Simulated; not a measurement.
**BiW: a trial structure relaxed**

The task: take a trial cell of BiW to zero force and stress.

Computed with an electronic-structure code (DFT PBE, scalar-relativistic, plane waves, PAW, unless a step's input says otherwise).

1 further run of the same task is left out (it didn't finish).

### Step 1. The structure to begin with

It takes space group Fm-3m (No. 225, cubic). The conventional cell has a = 6.109 Å, b = 6.109 Å, c = 6.109 Å, α = 90.00°, β = 90.00°, γ = 90.00°. Bi (site symmetry m-3m) is surrounded by 6 W at 3.05 Å. Around W (site symmetry m-3m) lie 6 Bi at 3.05 Å.

As a file:

```xyz
2
Lattice="0.0000 3.0547 3.0547 3.0547 0.0000 3.0547 3.0547 3.0547 0.0000" Properties=species:S:1:pos:R:3 pbc="T T T"
Bi    0.0000    0.0000    0.0000
W     3.0547    3.0547    3.0547
```

The cell is invented: random cell by space group and Wyckoff sites (Fm-3m, No. 225). The dimensions are guesses.

### Step 2. The guess as it stands, on a coarse mesh

File input.yaml:

```yaml
crystal:
  lattice:
    - [0.0, 3.05465819, 3.05465819]
    - [3.05465819, 0.0, 3.05465819]
    - [3.05465819, 3.05465819, 0.0]
  atoms:
    - { symbol: Bi, position: [0.0, 0.0, 0.0] }
    - { symbol: W, position: [0.5, 0.5, 0.5] }
basis:
  ecutwfc: 420
kpoints:
  mp_grid: { grid: [6, 6, 6] }
hamiltonian:
  xc: pbe
scf:
  occupations: { method: gaussian, width: 0.1 }
  lower_state_search: "off"
output:
  forces: true
  stress: true
  eigenvalues: true
```

On the command line:

```
dft run input.yaml --threads 1 --pin off --max-ram 2048MiB --backend cpu --events-out ev --progress --plain --runs-dir out
```

Log, cut to the lines that bear on the results:

```text
[...]
SCF converged after 6 iterations
Free energy (F): -22777.156690 eV
[...]
E sigma→0 (E₀):  -22777.143432 eV
Entropy (-TS):   -0.026515 eV (-13.258 meV/atom)
Fermi energy:    11.968889 eV
[...]
--- Forces (eV/Å), atoms counted from 1 ---
  atom   1  Bi    -0.00000000     0.00000000     0.00000000
  atom   2  W      0.00000000    -0.00000000    -0.00000000
[...]
--- Stress (GPa, compression-positive) ---
      -12.921843       0.000000      -0.000000
        0.000000     -12.921843       0.000000
        0.000000       0.000000     -12.921843
  P = ⅓ Tr σ = -12.9218 GPa (-129.218 kbar)
--- Band table (eV; the first three rows and the last of 16) ---
  k-point 0: bands = ["-62.4094", "-26.6110", "-26.6110", "-26.6110", "-10.6642", "-10.6642", "-10.6183", "-10.6183", "-10.6183", "0.0156", "11.1644", "11.1644", "11.1644", "11.4752", "11.4752", "12.8101", "12.8101", "12.8101", "13.3438"]
[...]
```

Run time: 1.9 s. Hardware: 1 thread of Intel Xeon Platinum 8375C at 2.90GHz (Ice Lake), shared host; peak memory 0.35 GiB.

The probe gives pressure -12.9 GPa, largest force 0.00 eV/Å, gap on this mesh none (metal). A cheap, loose relaxation comes first.

### Step 3. Coarse relaxation

input.yaml, as its differences from that of step 2:

```diff
@@ -21 +21,6 @@
   eigenvalues: true
+relax:
+  adjacent_minimum: "off"
+  f_tol: 0.04
+  max_steps: 70
+  cell: { stress_tol: 0.4 }
```

On the command line:

```
dft run input.yaml --threads 1 --pin off --max-ram 2048MiB --backend cpu --events-out ev --progress --plain --runs-dir out
```

Log:

```text
Warning: RAYON_NUM_THREADS=1 ignored (pool sized by the plan → 1); use --threads N
Engine: dft, x86_64-unknown-linux-gnu
Pseudopotentials: kind: paw
Pseudopotential: Bi, paw, valence charge 15, recommended cutoff 420 eV (normal), Bi.paw
Pseudopotential: W, paw, valence charge 14, recommended cutoff 420 eV (normal), W.paw
Functional definition: PBE
  parameter kappa = 0.804
  parameter beta = 0.06672455060314922
  exchange = pbe_x(kappa = kappa, mu = beta*pi^2/3)
  correlation = pbe_c(beta = beta)
Crystal: 2 atoms, lattice volume = 57.006 Å³
Basis set: ecut = 420 eV, 1139 PW (Γ), exchange–correlation on 60×60×60 points (8 copies of the dense FFT grid, shifted against one another)
Bands: 19, of which v1, the nominal top of the filled ones, is band 15 counted from 1 (14 counted from 0)
Symmetry: 48 space group operations
Space group: Fm-3m (ITA 225), of the structure as read, at distance tolerance 3.8e-5 Å
k-points: 16 of 216
Non-local potential: Bi, projectors of the file, l = 0: 2, l = 1: 2, l = 2: 2, l = 3: 2
Non-local potential: W, projectors of the file, l = 0: 3, l = 1: 2, l = 2: 2, l = 3: 1
PAW form: soft (Blöchl's): semilocal exchange-correlation on the pseudo side does not see the compensation charge
PAW one-centre angular grid: Bi, 590 points (default); XC on 64 Gauss nodes
PAW one-centre angular grid: W, 590 points (default); XC on 64 Gauss nodes
Initial density: superposition of atomic densities (neutral atoms: chi_scale 0, normalization atom), corrected by the library's trained network
Initial wavefunctions: pseudopotential atomic-orbital guess
Functional: x = pbe(κ = 0.804, μ = 0.2195149727645171), c = pbe(β = 0.06672455060314922)
SCF iter   1: F=—  HF=-22777.155043 eV  |F-HF|=—  |Δ(HF+E_count)|=         —  Δρ=2.71e-3  dr2=1.29e-3  ethr=1.77e-3  ⟨swp⟩=5.2  Hψ=1462  notcnv=0
preconditioner: auto → Kerker (q_TF=auto, 2.438 Å⁻¹)  [metal: Δε(μ)=0.094 eV  Ē_g=5.569 eV  σ=0.100 eV  W_gap=0.49  n_scr=14 (ndim 8)  ℏωp=16.3 eV  f_vac=0.000  D(μ)=5.28/eV (n_scr^D=58)]
SCF iter   2: F=—  HF=-22777.156024 eV  |F-HF|=—  |Δ(HF+E_count)|=   9.80e-4  Δρ=1.54e-3  dr2=4.01e-4  ethr=4.46e-6  ⟨swp⟩=2.1  Hψ=649  notcnv=0
SCF iter   3: F=—  HF=-22777.156674 eV  |F-HF|=—  |Δ(HF+E_count)|=   6.50e-4  Δρ=1.40e-4  dr2=5.10e-6  ethr=1.38e-6  ⟨swp⟩=2.0  Hψ=389  notcnv=0
SCF iter   4: F=—  HF=-22777.156690 eV  |F-HF|=—  |Δ(HF+E_count)|=   1.56e-5  Δρ=3.33e-5  dr2=5.36e-7  ethr=1.76e-8  ⟨swp⟩=2.6  Hψ=545  notcnv=0
iter 5 did not close the SCF: its close was put off for the readings that it lacked (scf_convergence_deferred on its scf_iter line)
SCF iter   5: F=-22777.156690 eV  HF=-22777.156690 eV  |F-HF|=1.43e-8  |Δ(HF+E_count)|=   4.80e-7  Δρ=6.74e-6  dr2=3.73e-8  ethr=1.85e-9  ⟨swp⟩=2.0  Hψ=397  notcnv=0
SCF iter   6: F=-22777.156690 eV  HF=-22777.156690 eV  |F-HF|=1.01e-9  |Δ(HF+E_count)|=  2.36e-10  Δρ=2.03e-6  dr2=3.08e-9  ethr=1.29e-10  ⟨swp⟩=2.9  Hψ=1038  notcnv=0
SCF 1 converged in 6 iterations: F = -22777.156690 eV  dr2 = 3.08e-9
relax step   1: F+E_penalty+E_count = -22777.15669005 eV  Δ(F+E_penalty+E_count) = +0.000e0 eV  max|allowed force component| = 4.165e-29 eV/Å  Δτ_max = 0.0000 Å  P = -12.922 GPa  Ω = 57.006 Å³  (6 SCF iters, dr2 threshold 1.00e-7 eV, accepted)
Crystal: 2 atoms, lattice volume = 49.068 Å³
Basis set: ecut = 420 eV, 941 PW (Γ), exchange–correlation on 60×60×60 points (8 copies of the dense FFT grid, shifted against one another)
Initial density: handed on by an earlier stage of this run
Initial wavefunctions: those handed on with the density
iter 1 solved again at ethr=7.28e-5 eV; its pass at ethr=3.10e-3 eV (dr2=2.11e-2 eV) is discarded
SCF iter   1: F=—  HF=-22777.621161 eV  |F-HF|=—  |Δ(HF+E_count)|=         —  Δρ=4.98e-3  dr2=2.01e-2  ethr=7.28e-5  ⟨swp⟩=1.8  Hψ=1749  notcnv=0
preconditioner: auto → Kerker (q_TF=auto, 2.499 Å⁻¹)  [metal: Δε(μ)=0.033 eV  Ē_g=15.224 eV  σ=0.100 eV  W_gap=0.18  n_scr=14 (ndim 8)  ℏωp=24.3 eV  f_vac=0.000  D(μ)=5.57/eV (n_scr^D=64)]
SCF iter   2: F=—  HF=-22777.617825 eV  |F-HF|=—  |Δ(HF+E_count)|=   3.34e-3  Δρ=2.17e-3  dr2=2.69e-3  ethr=6.95e-5  ⟨swp⟩=2.0  Hψ=329  notcnv=0
SCF iter   3: F=—  HF=-22777.617474 eV  |F-HF|=—  |Δ(HF+E_count)|=   3.51e-4  Δρ=7.49e-4  dr2=2.14e-4  ethr=9.29e-6  ⟨swp⟩=2.0  Hψ=366  notcnv=0
SCF iter   4: F=—  HF=-22777.617524 eV  |F-HF|=—  |Δ(HF+E_count)|=   4.93e-5  Δρ=1.39e-4  dr2=1.01e-5  ethr=7.38e-7  ⟨swp⟩=3.0  Hψ=505  notcnv=0
SCF iter   5: F=—  HF=-22777.617534 eV  |F-HF|=—  |Δ(HF+E_count)|=   1.01e-5  Δρ=3.45e-5  dr2=7.73e-7  ethr=3.48e-8  ⟨swp⟩=2.0  Hψ=370  notcnv=0
SCF iter   6: F=-22777.617534 eV  HF=-22777.617534 eV  |F-HF|=1.98e-8  |Δ(HF+E_count)|=   3.03e-7  Δρ=1.00e-5  dr2=6.36e-8  ethr=6.90e-10  ⟨swp⟩=6.1  Hψ=1374  notcnv=0
SCF 2 converged in 6 iterations: F = -22777.617534 eV  dr2 = 6.36e-8
relax step   2: F+E_penalty+E_count = -22777.61753402 eV  Δ(F+E_penalty+E_count) = -4.608e-1 eV  max|allowed force component| = 2.300e-29 eV/Å  Δτ_max = 0.0000 Å  P = -4.277 GPa  Ω = 49.068 Å³  energy of the carried Pulay correction = +1.685e-3 eV  (6 SCF iters, dr2 threshold 2.00e-7 eV, accepted)
Crystal: 2 atoms, lattice volume = 45.913 Å³
Basis set: ecut = 420 eV, 893 PW (Γ), exchange–correlation on 60×60×60 points (8 copies of the dense FFT grid, shifted against one another)
iter 1 solved again at ethr=4.01e-5 eV; its pass at ethr=3.10e-3 eV (dr2=1.16e-2 eV) is discarded
SCF iter   1: F=—  HF=-22777.643764 eV  |F-HF|=—  |Δ(HF+E_count)|=         —  Δρ=3.48e-3  dr2=1.16e-2  ethr=4.01e-5  ⟨swp⟩=1.2  Hψ=1793  notcnv=0
preconditioner: auto → Kerker (q_TF=auto, 2.527 Å⁻¹)  [metal: Δε(μ)=0.005 eV  Ē_g=15.632 eV  σ=0.100 eV  W_gap=0.03  n_scr=14 (ndim 8)  ℏωp=25.1 eV  f_vac=0.000  D(μ)=5.49/eV (n_scr^D=64)]
SCF iter   2: F=—  HF=-22777.641528 eV  |F-HF|=—  |Δ(HF+E_count)|=   2.24e-3  Δρ=1.31e-3  dr2=1.34e-3  ethr=4.00e-5  ⟨swp⟩=1.9  Hψ=335  notcnv=0
SCF iter   3: F=—  HF=-22777.641250 eV  |F-HF|=—  |Δ(HF+E_count)|=   2.78e-4  Δρ=4.86e-4  dr2=1.00e-4  ethr=4.61e-6  ⟨swp⟩=2.0  Hψ=364  notcnv=0
SCF iter   4: F=—  HF=-22777.641266 eV  |F-HF|=—  |Δ(HF+E_count)|=   1.61e-5  Δρ=8.51e-5  dr2=2.86e-6  ethr=3.47e-7  ⟨swp⟩=3.0  Hψ=574  notcnv=0
SCF iter   5: F=—  HF=-22777.641268 eV  |F-HF|=—  |Δ(HF+E_count)|=   2.01e-6  Δρ=2.29e-5  dr2=2.81e-7  ethr=6.90e-10  ⟨swp⟩=7.0  Hψ=1440  notcnv=0
SCF iter   6: F=-22777.641268 eV  HF=-22777.641268 eV  |F-HF|=4.73e-9  |Δ(HF+E_count)|=   1.56e-7  Δρ=6.81e-6  dr2=3.01e-8  ethr=6.90e-10  ⟨swp⟩=4.9  Hψ=987  notcnv=0
SCF 3 converged in 6 iterations: F = -22777.641268 eV  dr2 = 3.01e-8
relax step   3: F+E_penalty+E_count = -22777.64126797 eV  Δ(F+E_penalty+E_count) = -2.373e-2 eV  max|allowed force component| = 1.047e-28 eV/Å  Δτ_max = 0.0000 Å  P = +2.384 GPa  Ω = 45.913 Å³  energy of the carried Pulay correction = +2.428e-3 eV  (6 SCF iters, dr2 threshold 2.00e-7 eV, accepted)
Crystal: 2 atoms, lattice volume = 46.995 Å³
iter 1 solved again at ethr=6.29e-6 eV; its pass at ethr=3.10e-3 eV (dr2=1.82e-3 eV) is discarded
SCF iter   1: F=—  HF=-22777.648578 eV  |F-HF|=—  |Δ(HF+E_count)|=         —  Δρ=1.33e-3  dr2=1.84e-3  ethr=6.29e-6  ⟨swp⟩=1.9  Hψ=1661  notcnv=0
preconditioner: auto → Kerker (q_TF=auto, 2.517 Å⁻¹)  [metal: Δε(μ)=0.012 eV  Ē_g=15.563 eV  σ=0.100 eV  W_gap=0.07  n_scr=14 (ndim 8)  ℏωp=24.8 eV  f_vac=0.000  D(μ)=5.23/eV (n_scr^D=64)]
SCF iter   2: F=—  HF=-22777.648215 eV  |F-HF|=—  |Δ(HF+E_count)|=   3.63e-4  Δρ=5.11e-4  dr2=2.35e-4  ethr=6.29e-6  ⟨swp⟩=2.0  Hψ=336  notcnv=0
SCF iter   3: F=—  HF=-22777.648161 eV  |F-HF|=—  |Δ(HF+E_count)|=   5.41e-5  Δρ=1.83e-4  dr2=1.54e-5  ethr=8.10e-7  ⟨swp⟩=2.1  Hψ=376  notcnv=0
SCF iter   4: F=—  HF=-22777.648184 eV  |F-HF|=—  |Δ(HF+E_count)|=   2.33e-5  Δρ=3.34e-5  dr2=5.50e-7  ethr=5.29e-8  ⟨swp⟩=2.9  Hψ=571  notcnv=0
SCF iter   5: F=-22777.648185 eV  HF=-22777.648185 eV  |F-HF|=6.80e-9  |Δ(HF+E_count)|=   2.98e-7  Δρ=9.24e-6  dr2=5.26e-8  ethr=6.90e-10  ⟨swp⟩=6.2  Hψ=1348  notcnv=0
SCF 4 converged in 5 iterations: F = -22777.648185 eV  dr2 = 5.26e-8
relax step   4: F+E_penalty+E_count = -22777.64818452 eV  Δ(F+E_penalty+E_count) = -6.917e-3 eV  max|allowed force component| = 1.446e-29 eV/Å  Δτ_max = 0.0000 Å  P = -0.202 GPa  Ω = 46.995 Å³  energy of the carried Pulay correction = +2.168e-3 eV  (5 SCF iters, dr2 threshold 2.00e-7 eV, accepted)
Initial wavefunctions: pseudopotential atomic-orbital guess (no wavefunctions were taken with the density)
iter 1 solved again at ethr=1.97e-8 eV; its pass at ethr=3.10e-3 eV (dr2=5.72e-6 eV) is discarded
SCF iter   1: F=—  HF=-22777.646234 eV  |F-HF|=—  |Δ(HF+E_count)|=         —  Δρ=2.83e-4  dr2=6.29e-6  ethr=1.97e-8  ⟨swp⟩=3.3  Hψ=2383  notcnv=0
preconditioner: auto → Kerker (q_TF=auto, 2.517 Å⁻¹)  [metal: Δε(μ)=0.015 eV  Ē_g=15.537 eV  σ=0.100 eV  W_gap=0.09  n_scr=14 (ndim 8)  ℏωp=24.8 eV  f_vac=0.000  D(μ)=5.31/eV (n_scr^D=64)]
SCF iter   2: F=—  HF=-22777.646210 eV  |F-HF|=—  |Δ(HF+E_count)|=   2.34e-5  Δρ=1.49e-4  dr2=1.65e-6  ethr=1.97e-8  ⟨swp⟩=2.0  Hψ=434  notcnv=0
SCF iter   3: F=—  HF=-22777.646202 eV  |F-HF|=—  |Δ(HF+E_count)|=   8.36e-6  Δρ=1.29e-5  dr2=1.80e-8  ethr=5.70e-9  ⟨swp⟩=2.9  Hψ=618  notcnv=0
SCF iter   4: F=-22777.646202 eV  HF=-22777.646202 eV  |F-HF|=2.69e-10  |Δ(HF+E_count)|=   1.34e-8  Δρ=1.96e-6  dr2=1.23e-9  ethr=4.41e-12  ⟨swp⟩=6.8  Hψ=1360  notcnv=0
SCF 5 converged in 4 iterations: F = -22777.646202 eV  dr2 = 1.23e-9
relax step   5: F+E_penalty+E_count = -22777.64620206 eV  Δ(F+E_penalty+E_count) = +1.982e-3 eV  max|allowed force component| = 6.968e-30 eV/Å  Δτ_max = 0.0000 Å  P = -0.214 GPa  Ω = 46.995 Å³  stress off target by 2.14e-1 GPa  SCF on the basis re-selected at this cell (its energy is not comparable with the rows above)  (4 SCF iters)
basis re-selected at this cell: Δ(F+E_penalty+E_count) = +1.982e-3 eV, ΔP = -0.012 GPa vs the last step (what re-selecting the basis moved, of the pressure what is left beyond the Pulay correction that the steps carried, after the strain that the cell walked since its last selection, with what the two solves' SCF thresholds leave and, on support functions, any second-order correction that the steps lacked; it is no measure of the basis error at this ecutwfc). This SCF's stress stands 2.14e-1 GPa from its target on what of the cell is left free (relax.cell.stress_tol is 4.00e-1 GPa) and its largest allowed force component is 6.97e-30 eV/Å (relax.f_tol is 4.00e-2 eV/Å): within both
SCF converged after 4 iterations
Free energy (F): -22777.646202 eV
Harris-Foulkes:  -22777.646202 eV  (|F-HF|=2.69e-10)
Internal energy: -22777.619669 eV  (E = F + TS)
E sigma→0 (E₀):  -22777.632936 eV
Entropy (-TS):   -0.026533 eV (-13.267 meV/atom)
Fermi energy:    15.470735 eV
--- Per-component energies (eV) ---
  E_band       = -206.439180
  E_kinetic    = 753.197198
  E_local      = -2170.422355  (includes V_loc(G=0)·N_el)
  E_nonlocal   = 564.300912
  E_hartree    = 720.184265
  E_xc         = -414.562491
  E_vxc        = -378.759906  (∫ρ·V_xc dr)
  E_paw        = -19229.051376  (= ΣΔE_a)
  E_vpaw       = -415.123618  (= ΣTr[D̂ρ^β])
  E_aug_tail   = -0.000500  (compensation charges beyond the density's cutoff)
  E_ewald      = -3001.265321
  E_smearing   = -0.026533  (= −TS)
  E_closure    = 0.000000  (closes the sum)
  Σ components = -22777.646202   (vs F -22777.646202, Δ=0.00e0)
--- Forces (eV/Å), atoms counted from 1 ---
  atom   1  Bi     0.00000000    -0.00000000     0.00000000
  atom   2  W      0.00000000     0.00000000     0.00000000
  max |Σ_I F_I| component: 1.21e-29 eV/Å
--- Stress (GPa, compression-positive) ---
       -0.213807       0.000000      -0.000000
        0.000000      -0.213807       0.000000
       -0.000000       0.000000      -0.213807
  P = ⅓ Tr σ = -0.2138 GPa (-2.138 kbar)
--- Band table (eV; the first three rows and the last of 16) ---
  k-point 0: bands = ["-58.7336", "-23.0055", "-23.0055", "-23.0055", "-7.4972", "-7.4972", "-7.4058", "-7.4058", "-7.4058", "2.2888", "14.2910", "14.2910", "14.2910", "14.8611", "14.8611", "16.5698", "16.5698", "16.5698", "18.5222"]
  k-point 1: bands = ["-58.7334", "-23.0129", "-23.0075", "-23.0075", "-7.4851", "-7.4851", "-7.4020", "-7.3980", "-7.3980", "2.6535", "12.8810", "13.5564", "13.5564", "14.6190", "14.6190", "15.4105", "18.1824", "18.1824", "20.8899"]
  k-point 2: bands = ["-58.7332", "-23.0279", "-23.0116", "-23.0116", "-7.4621", "-7.4621", "-7.3942", "-7.3811", "-7.3811", "3.6010", "10.2324", "12.4145", "12.4145", "15.1222", "15.1222", "15.4064", "19.8081", "20.3314", "20.3314"]
  k-point 15: bands = ["-58.7329", "-23.0263", "-23.0193", "-23.0188", "-7.4973", "-7.4587", "-7.4063", "-7.3693", "-7.3522", "4.2446", "11.1694", "11.7612", "11.9969", "15.2015", "15.5821", "15.9375", "16.0085", "16.9213", "20.3849"]
--- Relaxed structure (4 steps of the walk, 4 accepted, 1 SCFs on fresh bases) ---
  F+E_penalty+E_count = -22777.64620206 eV   max|allowed force component| = 6.968e-30 eV/Å   (the final SCF, on the basis selected at the relaxed cell)
  cell:  # Å, volume = 46.9947 Å³
    - [1.9283074814349034e-33, 2.86421909407023, 2.86421909407023]
    - [2.86421909407023, 4.237147933840718e-33, 2.86421909407023]
    - [2.86421909407023, 2.86421909407023, 1.0700281269080741e-33]
  atoms:
    - { symbol: Bi, position: [7.224358964956942e-36, -2.627039623716604e-36, -2.101631698877353e-35] }
    - { symbol: W, position: [0.5, 0.5, 0.5] }
```

It took 9.8 s on 1 thread of Intel Xeon Platinum 8375C at 2.90GHz (Ice Lake), shared host; peak memory 0.36 GiB.

The steps of the relaxation:

| step | E - E(step 1) (eV/cell) | largest force component (eV/Å) | pressure (GPa) | volume (Å³) |
| --- | --- | --- | --- | --- |
| 1 | 0.0000 | 0.0000 | -12.92 | 57.01 |
| 2 | -0.4608 | 0.0000 | -4.28 | 49.07 |
| 3 | -0.4846 | 0.0000 | 2.38 | 45.91 |
| 4 | -0.4915 | 0.0000 | -0.20 | 46.99 |
| 5 | -0.4895 | 0.0000 | -0.21 | 46.99 |

Step 1 is the start. Step 5 repeats the geometry before it on a plane-wave basis chosen anew for that cell, so its energy need not be comparable with the rows above.

Lengths and angles in the start's conventional setting:

|  | before | after | change |
| --- | --- | --- | --- |
| a (Å) | 6.109 | 5.728 | -6.2 % |
| b (Å) | 6.109 | 5.728 | -6.2 % |
| c (Å) | 6.109 | 5.728 | -6.2 % |
| volume (Å³/atom) | 28.50 | 23.50 | -17.6 % |
| shortest distance (Å) | 3.055 | 2.864 | -6.2 % |
| space group (0.01 Å) | Fm-3m | Fm-3m | same |

The run keeps the 48 symmetry operations of the start, so it could not have lowered the symmetry.

### Step 4. Relaxation on the finer mesh

The end of the coarse run is made exact in the group found at a tolerance of 0.06 Å and reduced to its primitive cell.

File input.yaml:

```yaml
crystal:
  lattice:
    - [0.0, 2.8642190941, 2.8642190941]
    - [2.8642190941, 0.0, 2.8642190941]
    - [2.8642190941, 2.8642190941, 0.0]
  atoms:
    - { symbol: Bi, position: [0.0, 0.0, 0.0] }
    - { symbol: W, position: [0.5, 0.5, 0.5] }
basis:
  ecutwfc: 420
kpoints:
  mp_grid: { grid: [16, 16, 16] }
hamiltonian:
  xc: pbe
scf:
  occupations: { method: gaussian, width: 0.1 }
output:
  forces: true
  stress: true
  eigenvalues: true
relax:
  adjacent_minimum: "off"
  f_tol: 0.01
  max_steps: 80
  cell: { stress_tol: 0.05 }
```

On the command line:

```
dft run input.yaml --threads 1 --pin off --max-ram 2048MiB --backend cpu --events-out ev --progress --plain --runs-dir out
```

Log, cut to the lines that bear on the results:

```text
Warning: RAYON_NUM_THREADS=1 ignored (pool sized by the plan → 1); use --threads N
[...]
[... 4 set-up lines as earlier in the session ...]
[...]
Crystal: 2 atoms, lattice volume = 46.995 Å³
Basis set: ecut = 420 eV, 941 PW (Γ), exchange–correlation on 60×60×60 points (8 copies of the dense FFT grid, shifted against one another)
Bands: 19, of which v1, the nominal top of the filled ones, is band 15 counted from 1 (14 counted from 0)
[... 1 set-up line as earlier in the session ...]
Space group: Fm-3m (ITA 225), of the structure as read, at distance tolerance 3.6e-5 Å
k-points: 145 of 4096
[...]
SCF iter   1: F=—  HF=-22777.651754 eV  |F-HF|=—  |Δ(HF+E_count)|=         —  Δρ=2.88e-3  dr2=4.33e-3  ethr=1.77e-3  ⟨swp⟩=5.3  Hψ=13718  notcnv=0
[...]
        0.000000      -0.009539       0.000000
       -0.000000       0.000000      -0.009539
  P = ⅓ Tr σ = -0.0095 GPa (-0.095 kbar)
--- Band table (eV; the first three rows and the last of 145) ---
  k-point 0: bands = ["-58.5974", "-22.8737", "-22.8737", "-22.8737", "-7.4453", "-7.4453", "-7.3526", "-7.3526", "-7.3526", "2.3386", "14.3939", "14.3939", "14.3939", "14.9728", "14.9728", "16.6622", "16.6622", "16.6622", "18.6623"]
[...]
--- Relaxed structure (3 steps of the walk, 2 accepted, 1 SCFs on fresh bases) ---
  F+E_penalty+E_count = -22777.65277408 eV   max|allowed force component| = 9.506e-29 eV/Å   (the final SCF, on the basis selected at the relaxed cell)
  cell:  # Å, volume = 46.7665 Å³
    - [-6.114446439474708e-34, 2.8595757249183693, 2.8595757249183693]
    - [2.8595757249183693, 2.038148813158236e-34, 2.8595757249183693]
    - [2.8595757249183693, 2.8595757249183693, -6.114446439474708e-34]
  atoms:
    - { symbol: Bi, position: [-6.625162419832694e-47, 6.625162419832694e-47, 1.172144120431938e-46] }
    - { symbol: W, position: [0.49999999999999994, 0.49999999999999994, 0.49999999999999994] }
```

Run time: 35 s. Hardware: 1 thread of Intel Xeon Platinum 8375C at 2.90GHz (Ice Lake), shared host; peak memory 0.47 GiB.

The steps of the relaxation:

```
step  E - E(step 1) (eV/cell)  largest force component (eV/Å)  pressure (GPa)  volume (Å³)
   1                   0.0000                          0.0000           -0.53        46.99
   2                   0.0007                          0.0000            0.99        46.34
   3                  -0.0004                          0.0000           -0.01        46.77
   4                  -0.0004                          0.0000           -0.01        46.77
```

Step 1 is the start. Step 4 repeats the geometry before it on a plane-wave basis chosen anew for that cell, so its energy need not be comparable with the rows above. Step 2 was tried and not accepted.

Lengths and angles in the start's conventional setting:

|  | before | after | change |
| --- | --- | --- | --- |
| a (Å) | 5.728 | 5.719 | -0.2 % |
| b (Å) | 5.728 | 5.719 | -0.2 % |
| c (Å) | 5.728 | 5.719 | -0.2 % |
| volume (Å³/atom) | 23.50 | 23.38 | -0.5 % |
| shortest distance (Å) | 2.864 | 2.860 | -0.2 % |
| space group (0.01 Å) | Fm-3m | Fm-3m | same |

The run keeps the 48 symmetry operations of the start, so it could not have lowered the symmetry.

### Step 5. What came out

| quantity | value |
| --- | --- |
| symmetry at the end (tolerance 0.05 Å) | space group Fm-3m (No. 225) |
| conventional cell | a = 5.719 Å, b = 5.719 Å, c = 5.719 Å, α = 90.00°, β = 90.00°, γ = 90.00° |
| volume | 23.38 Å³/atom |
| energy over the elements | +1.87 eV/atom |
| gap on the mesh | none (metal) |

The space group Fm-3m (No. 225) is kept, and the volume per atom shrinks by 18.0 % from the first guess. With a positive formation energy it can't be a ground state. No finished test with a distortion of lower symmetry is shown, so the end may be a saddle point. The runs treat Bi, W without spin-orbit coupling.
